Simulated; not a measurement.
# Sr3Nb: the cost of one run

Method: DFT PBEsol, scalar-relativistic, plane waves, PAW.

1 further run of the same task is left out (set aside as unsound or not needed). Runs told in other sessions of the task aren't counted.

## (1) The starting structure

The structure is cubic, space group Pm-3m (No. 221). Conventional cell: a = 3.878 Å, b = 3.878 Å, c = 3.878 Å, α = 90.00°, β = 90.00°, γ = 90.00°. Nb (site symmetry m-3m) is surrounded by 12 Zn at 2.74 Å. Around Zn (site symmetry 4/mmm) lie 4 Nb at 2.74 Å and 8 Zn at 2.74 Å.

Coordinates:

```
CELL_PARAMETERS angstrom
3.87790 0.00000 0.00000
0.00000 3.87790 0.00000
0.00000 0.00000 3.87790
ATOMIC_POSITIONS crystal
Nb 0.00000 0.00000 0.00000
Zn 0.00000 0.50000 0.50000
Zn 0.50000 0.00000 0.50000
Zn 0.50000 0.50000 0.00000
```

It is the result of an earlier relaxation at this level (volume 14.58 Å³/atom; gap on the mesh: none (metal)).

## (2) Swap Zn → Sr

Sr3Nb starts from the relaxed positions of NbZn3, with all lengths scaled by 1.270, a guess from tabulated radii.

## (3) Quick check of gap, pressure and forces (Sr3Nb)

input.yaml reads:

```yaml
crystal:
  lattice:
    - [4.9232367541, 0.0, 0.0]
    - [0.0, 4.9232367541, 0.0]
    - [0.0, 0.0, 4.9232367541]
  atoms:
    - { symbol: Nb, position: [0.0, 0.0, 0.0] }
    - { symbol: Sr, position: [0.0, 0.5, 0.5] }
    - { symbol: Sr, position: [0.5, 0.0, 0.5] }
    - { symbol: Sr, position: [0.5, 0.5, 0.0] }
basis:
  ecutwfc: 420
kpoints:
  mp_grid: { grid: [4, 4, 4] }
hamiltonian:
  xc: pbesol
scf:
  occupations: { method: gaussian, width: 0.1 }
output:
  forces: true
  stress: true
  eigenvalues: true
```

On the command line:

```bash
$ dft run input.yaml --threads 1 --pin off --max-ram 2560MiB --backend cpu --events-out ev --progress --plain --runs-dir out
```

What time and memory should one allow on 1 thread of Arm Neoverse V2, shared host?

About 1.6 s, with a peak of 0.33 GiB.
